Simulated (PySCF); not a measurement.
# isopropyl allyl ether (C6H12O): runs on many settings, part 2 of 2

PySCF 2.14.0. Atoms count from 0. The steps go on from the part before.

## (6) J couplings: OPBE/6-311G**

The job: settings as JSON, then the geometry in Å.

```
{"job": {"kind": "j", "xc": "OPBE", "basis": "6-311G**", "scf": {"level_shift": 0.1}}, "charge": 0, "multiplicity": 1}
C      3.253502    -0.329678     1.159040
C      2.397604     0.036463     0.224917
C      0.966606     0.395129     0.480756
O      0.181665    -0.120723    -0.569511
C     -1.166803     0.310432    -0.590655
C     -2.002746    -0.330855     0.520740
C     -1.718263    -0.060813    -1.964134
H      2.967403    -0.401207     2.195797
H      4.278724    -0.562979     0.930086
H      2.689438     0.099387    -0.813422
H      0.644578     0.001432     1.455753
H      0.866046     1.496708     0.511402
H     -1.194025     1.408846    -0.468803
H     -1.679478     0.008028     1.502186
H     -3.048443    -0.064473     0.393161
H     -1.903490    -1.412653     0.473473
H     -1.126241     0.412292    -2.742460
H     -1.664162    -1.137600    -2.097960
H     -2.751718     0.261515    -2.054753
```

Method: OPBE/6-311G** indirect spin-spin coupling, non-relativistic, gas phase.

The log of the run:

```text
final grid: 142920 points
cycle   1  E = -310.8805159831  dE =  4.569e-01  |g| = 6.913e-01  |ddm| = 3.196e+00
cycle   2  E = -310.7873133878  dE =  9.320e-02  |g| = 1.013e+00  |ddm| = 1.530e+00
cycle   3  E = -310.9784626787  dE = -1.911e-01  |g| = 1.488e-01  |ddm| = 8.026e-01
cycle   4  E = -310.9845611239  dE = -6.098e-03  |g| = 2.694e-02  |ddm| = 1.580e-01
cycle   5  E = -310.9846954542  dE = -1.343e-04  |g| = 7.863e-03  |ddm| = 3.558e-02
cycle   6  E = -310.9847065878  dE = -1.113e-05  |g| = 4.410e-03  |ddm| = 8.895e-03
cycle   7  E = -310.9847108871  dE = -4.299e-06  |g| = 1.091e-03  |ddm| = 2.685e-03
cycle   8  E = -310.9847111597  dE = -2.726e-07  |g| = 2.783e-04  |ddm| = 9.877e-04
cycle   9  E = -310.9847111759  dE = -1.617e-08  |g| = 7.807e-05  |ddm| = 2.935e-04
cycle  10  E = -310.9847111773  dE = -1.418e-09  |g| = 1.787e-05  |ddm| = 7.365e-05
cycle  11  E = -310.9847111774  dE = -6.412e-11  |g| = 9.073e-06  |ddm| = 1.690e-05
level shift removed, Fock matrix diagonalised once more
converged SCF energy = -310.9847111774

Indirect spin-spin couplings (Hz)
  i      j    bonds     total        FC       PSO       DSO        SD
  0 C    1 C    1     67.956    76.126    -8.325     0.154         -
  0 C    2 C    2      3.239     3.438    -0.172    -0.028         -
  0 C    3 O    3     -3.408    -3.333    -0.106     0.032         -
  0 C    4 C    4      0.417     0.381     0.097    -0.061         -
  0 C    7 H    1    126.385   125.208     0.541     0.635         -
  0 C    8 H    1    131.036   129.888     0.551     0.597         -
  0 C    9 H    2      0.182     1.838    -1.103    -0.553         -
  0 C   10 H    3      4.502     4.757    -0.290     0.035         -
  0 C   11 H    3      3.445     3.620     0.104    -0.279         -
  1 C    2 C    1     39.262    40.333    -1.319     0.248         -
  1 C    3 O    2     -9.596    -9.698     0.129    -0.027         -
  1 C    4 C    3      5.305     5.325     0.047    -0.067         -
  1 C    5 C    4     -0.296    -0.290     0.036    -0.042         -
  1 C    6 C    4     -0.262    -0.254     0.033    -0.040         -
  1 C    7 H    2     -3.085    -1.226    -1.347    -0.512         -
  1 C    8 H    2     -1.200     0.567    -1.235    -0.533         -
  1 C    9 H    1    129.131   128.105     0.118     0.909         -
  1 C   10 H    2     -2.672    -2.378    -0.212    -0.082         -
  1 C   11 H    2     -6.083    -6.024    -0.013    -0.045         -
  1 C   12 H    4     -0.375    -0.329     0.138    -0.184         -
  2 C    3 O    1     28.205    28.424    -0.074    -0.145         -
  2 C    4 C    2     -1.892    -1.611    -0.279    -0.003         -
  2 C    5 C    3      0.286     0.305    -0.027     0.008         -
  2 C    6 C    3      4.194     4.235     0.043    -0.084         -
  2 C    7 H    3      7.383     7.442    -0.129     0.069         -
  2 C    8 H    3     12.708    12.838     0.307    -0.438         -
  2 C    9 H    2     -0.522    -0.360    -0.021    -0.141         -
  2 C   10 H    1    115.230   114.141    -0.038     1.127         -
  2 C   11 H    1    109.118   107.937     0.073     1.108         -
  2 C   12 H    3      3.484     3.469    -0.129     0.143         -
  2 C   13 H    4      0.236     0.192    -0.227     0.271         -
  2 C   16 H    4     -0.236    -0.168     0.161    -0.229         -
  2 C   17 H    4     -0.406    -0.349     0.252    -0.309         -
  2 C   18 H    4      1.255     1.319     0.286    -0.349         -
  3 O    4 C    1     28.409    28.332     0.234    -0.157         -
  3 O    5 C    2     -0.236    -0.478     0.247    -0.005         -
  3 O    6 C    2    -10.344   -10.476     0.152    -0.020         -
  3 O    7 H    4      0.838     0.805    -0.072     0.105         -
  3 O    9 H    3     -2.503    -2.344    -0.038    -0.121         -
  3 O   10 H    2     -1.919    -1.425    -0.566     0.072         -
  3 O   11 H    2     -2.168    -1.648    -0.590     0.070         -
  3 O   12 H    2     -1.515    -1.126    -0.440     0.051         -
  3 O   13 H    3     -0.357    -0.312    -0.069     0.024         -
  3 O   14 H    3     -3.257    -3.484    -0.014     0.241         -
  3 O   15 H    3     -0.933    -0.907     0.027    -0.053         -
  3 O   16 H    3     -1.391    -1.317     0.002    -0.076         -
  3 O   17 H    3     -1.704    -1.546    -0.078    -0.080         -
  3 O   18 H    3    -10.874   -10.976    -0.133     0.235         -
  4 C    5 C    1     26.581    27.072    -0.732     0.241         -
  4 C    6 C    1     29.800    30.292    -0.730     0.238         -
  4 C    8 H    5      0.483     0.519     0.207    -0.243         -
  4 C    9 H    4     -0.413    -0.362     0.176    -0.227         -
  4 C   10 H    3      0.267     0.352    -0.085     0.001         -
  4 C   11 H    3      3.500     3.503    -0.143     0.140         -
  4 C   12 H    1    114.219   113.108    -0.150     1.261         -
  4 C   13 H    2     -4.715    -4.604    -0.087    -0.024         -
  4 C   14 H    2     -1.273    -1.303     0.039    -0.009         -
  4 C   15 H    2     -6.565    -6.540    -0.022    -0.004         -
  4 C   16 H    2     -5.523    -5.438    -0.049    -0.036         -
  4 C   17 H    2     -6.867    -6.833    -0.015    -0.019         -
  4 C   18 H    2     -0.913    -0.923     0.038    -0.027         -
  5 C    6 C    2      1.353     1.556    -0.207     0.004         -
  5 C   11 H    4      0.484     0.501     0.073    -0.090         -
  5 C   12 H    2      0.666     0.788    -0.034    -0.087         -
  5 C   13 H    1    101.269    99.389     1.127     0.753         -
  5 C   14 H    1    101.868   100.002     1.139     0.727         -
  5 C   15 H    1    104.623   102.846     1.014     0.763         -
  5 C   16 H    3      8.199     8.324     0.331    -0.456         -
  5 C   17 H    3      2.921     2.962    -0.056     0.014         -
  5 C   18 H    3      1.033     1.059    -0.041     0.015         -
  6 C   10 H    4     -0.248    -0.177     0.244    -0.315         -
  6 C   11 H    4     -0.377    -0.329     0.174    -0.222         -
  6 C   12 H    2     -1.760    -1.625    -0.029    -0.106         -
  6 C   13 H    3      8.379     8.497     0.329    -0.448         -
  6 C   14 H    3      1.539     1.549    -0.051     0.041         -
  6 C   15 H    3      2.322     2.361    -0.029    -0.010         -
  6 C   16 H    1    103.965   102.204     1.033     0.728         -
  6 C   17 H    1    104.495   102.738     1.005     0.752         -
  6 C   18 H    1    102.391   100.538     1.137     0.716         -
  7 H    8 H    2     -2.787    -2.548     3.294    -3.532         -
  7 H    9 H    3     13.708    14.697     2.314    -3.303         -
  7 H   10 H    4     -0.892    -1.113    -1.352     1.574         -
  7 H   11 H    4     -3.050    -2.914     0.468    -0.603         -
  8 H    9 H    3      9.145     9.584     0.274    -0.713         -
  8 H   10 H    4     -1.361    -1.024     1.253    -1.589         -
  8 H   11 H    4     -3.302    -3.008     1.235    -1.529         -
  8 H   12 H    6     -0.158    -0.004     0.717    -0.871         -
  9 H   10 H    3      6.488     6.963     2.244    -2.719         -
  9 H   11 H    3      1.993     2.117     0.820    -0.945         -
 10 H   11 H    2    -11.166   -11.064     1.510    -1.612         -
 10 H   12 H    4      0.254     0.359     0.284    -0.390         -
 10 H   14 H    5     -0.389    -0.253     0.757    -0.893         -
 10 H   16 H    5     -0.209     0.020     1.129    -1.358         -
 10 H   17 H    5     -0.185    -0.012     0.740    -0.914         -
 10 H   18 H    5     -0.323    -0.132     0.993    -1.185         -
 11 H   12 H    4      0.310    -0.072    -1.923     2.305         -
 11 H   14 H    5     -0.236    -0.082     0.765    -0.919         -
 11 H   15 H    5     -0.254    -0.044     1.044    -1.254         -
 11 H   17 H    5     -0.256    -0.030     1.119    -1.345         -
 11 H   18 H    5     -0.326    -0.173     0.767    -0.920         -
 12 H   13 H    3      3.858     3.888    -0.023    -0.007         -
 12 H   14 H    3      0.938     0.997     0.288    -0.347         -
 12 H   15 H    3      8.519     8.977     2.235    -2.693         -
 12 H   16 H    3      3.414     3.464     0.130    -0.181         -
 12 H   17 H    3      9.189     9.661     2.265    -2.737         -
 12 H   18 H    3      1.738     1.793     0.211    -0.266         -
 13 H   14 H    2    -13.008   -12.889     2.333    -2.452         -
 13 H   15 H    2    -11.592   -11.479     2.249    -2.362         -
 13 H   16 H    4      2.170     2.447     1.556    -1.832         -
 13 H   17 H    4     -0.593    -0.328     1.344    -1.608         -
 14 H   15 H    2    -12.722   -12.580     2.340    -2.482         -
 14 H   16 H    4      0.189     0.438     1.299    -1.548         -
 14 H   17 H    4     -0.312    -0.209     0.340    -0.443         -
 14 H   18 H    4      0.602     0.394    -1.215     1.422         -
 15 H   16 H    4     -0.624    -0.367     1.342    -1.599         -
 15 H   18 H    4     -0.267    -0.137     0.523    -0.653         -
 16 H   17 H    2    -12.215   -12.090     2.293    -2.418         -
 16 H   18 H    2    -12.343   -12.179     2.440    -2.604         -
 17 H   18 H    2    -12.354   -12.203     2.399    -2.550         -
```

Run time: 37 s. Hardware: 1 thread of Arm Neoverse V1, shared host; peak memory 0.87 GiB.

This basis has no tight s functions, so the Fermi-contact terms are rough.

Couplings of 1 Hz or more over one to four bonds, nine at most for each number, with means over like pairs (isotopes 13C, 1H, 17O):

| pair | bonds | J (Hz) | Fermi contact (Hz) | dihedral (°) |
| --- | --- | --- | --- | --- |
| C0–H8 | 1 | 131.0 | 129.9 | – |
| C1–H9 | 1 | 129.1 | 128.1 | – |
| C0–H7 | 1 | 126.4 | 125.2 | – |
| C4–H12 | 1 | 114.2 | 113.1 | – |
| C2–H10 | 1 | 112.2 | 111.0 | – |
| C5–H13 | 1 | 103.1 | 101.3 | – |
| C0–C1 | 1 | 68.0 | 76.1 | – |
| C1–C2 | 1 | 39.3 | 40.3 | – |
| O3–C4 | 1 | 28.4 | 28.3 | – |
| H13–H14 | 2 | -12.4 | -12.2 | – |
| H10–H11 | 2 | -11.2 | -11.1 | – |
| C1–O3 | 2 | -9.6 | -9.7 | – |
| O3–C5 | 2 | -5.3 | -5.5 | – |
| C1–H10 | 2 | -4.4 | -4.2 | – |
| C4–H13 | 2 | -4.3 | -4.3 | – |
| C0–C2 | 2 | 3.2 | 3.4 | – |
| C1–H7 | 2 | -3.1 | -1.2 | – |
| H7–H8 | 2 | -2.8 | -2.5 | – |
| H7–H9 | 3 | 13.7 | 14.7 | -180 |
| C2–H8 | 3 | 12.7 | 12.8 | -179 |
| H8–H9 | 3 | 9.1 | 9.6 | 1 |
| C2–H7 | 3 | 7.4 | 7.4 | 0 |
| C1–C4 | 3 | 5.3 | 5.3 | -170 |
| H12–H13 | 3 | 4.6 | 4.8 | – |
| H9–H10 | 3 | 4.2 | 4.5 | – |
| C5–H16 | 3 | 4.1 | 4.1 | – |
| C0–H10 | 3 | 4.0 | 4.2 | – |
| H8–H10 | 4 | -2.3 | -2.0 | – |
| H7–H10 | 4 | -2.0 | -2.0 | – |

Means hide unlike values in this fixed geometry: O3–C5 from -10.3 to -0.2 Hz; C4–H13 from -6.9 to -0.9 Hz; H12–H13 from 0.9 to 9.2 Hz. They hold only if the pairs exchange fast.

The spin-dipole term was not solved, so all couplings lack that part.

The response was solved for the nuclei of C, H alone, so couplings that need other nuclei can be missing.

Quadrupole couplings from the field gradients of the same density:

| atom | isotope | eQq/h (MHz) | η |
| --- | --- | --- | --- |
| O3 | 17O | 11.5 | 0.99 |

Shifts (PBE0/pcSseg-1, scaled to CDCl3) and these couplings together give the proton spectrum at 400 MHz below.

¹H NMR δ 6.15 (ddt, J = 13.7, 9.1, 4.2 Hz, 1H), 5.24 (ddt, J = 13.7, 2.8, 2.0 Hz, 1H), 5.14 (dq, J = 9.1, 2.5 Hz, 1H), 4.09 (dt, J = 4.2, 2.2 Hz, 2H), 3.48 (sept, J = 4.6 Hz, 1H), 1.23 (d, J = 4.6 Hz, 6H). The letters are first-order; like nuclei with unlike couplings give more lines.

## (7) What came out

The summary covers parts 1 to 2.

| quantity | value |
| --- | --- |
| lowest singlet (OPBE/def2-SVPD) | 5.13 eV (242 nm), f = 0.008 |
| brightest single state of those computed | state 10, 7.31 eV, f = 0.170 |
| potential on the surface of density 0.002 e/bohr³, 1st and 99th percentile | -1.31 V and 0.72 V |
| ¹³C shifts against TMS (PBE0/pcSseg-1, means over atoms taken as alike) | 147.8, 119.9, 76.4, 76.0, 24.1 ppm |
| ¹H shifts against TMS (PBE0/pcSseg-1, means over atoms taken as alike) | 6.41, 5.44, 5.34, 4.22, 3.58, 1.20 ppm |
| ¹⁷O shifts against H2O (PBE0/pcSseg-1) | 73.8 ppm |
| largest coupling of the table (OPBE/6-311G**) | ¹J(C,H) C0–H8, 131.0 Hz |
| property runs in this session | 5, of which 2 failed and 0 gave unsound results |

In words: Single values in the summary come from the first sound run of each kind (OPBE/def2-SVPD; PBE0/pcSseg-1; OPBE/6-311G**), which need not be the best level. At OPBE/def2-SVPD, states above −ε(HOMO) (5.75 eV) lie where TDDFT describes them poorly and they hang on the basis; the brightest is among them. The lowest singlet moves an electron between orbitals on different atoms, a charge-transfer state, which OPBE without long-range exact exchange places too low; its energy and rank are unsure. At OPBE/def2-SVPD, counted by nearest atom on the grid, the HOMO lies on O3 57 %; H10, H11 about 8 % each, the LUMO on C0, C1 about 30 % each; H7, H8 about 10 % each. The most deshielded carbon is C1 (alkene CH), at 147.8 ppm: the olefinic region. H9 (hydrogen on an alkene CH) lies farthest downfield among hydrogen, at 6.41 ppm; olefinic region. At PBE0/pcSseg-1: Shielding is most anisotropic at C1 (span 229 ppm, paramagnetic term -216 ppm). Of the pairs tabulated at OPBE/6-311G**, C0–H8 couples most strongly (131.0 Hz; Fermi contact 129.9 Hz). Couplings across rotatable bonds belong to this one conformer; where others are populated, the observed values are averages. Couplings from bases without tight functions are rough.
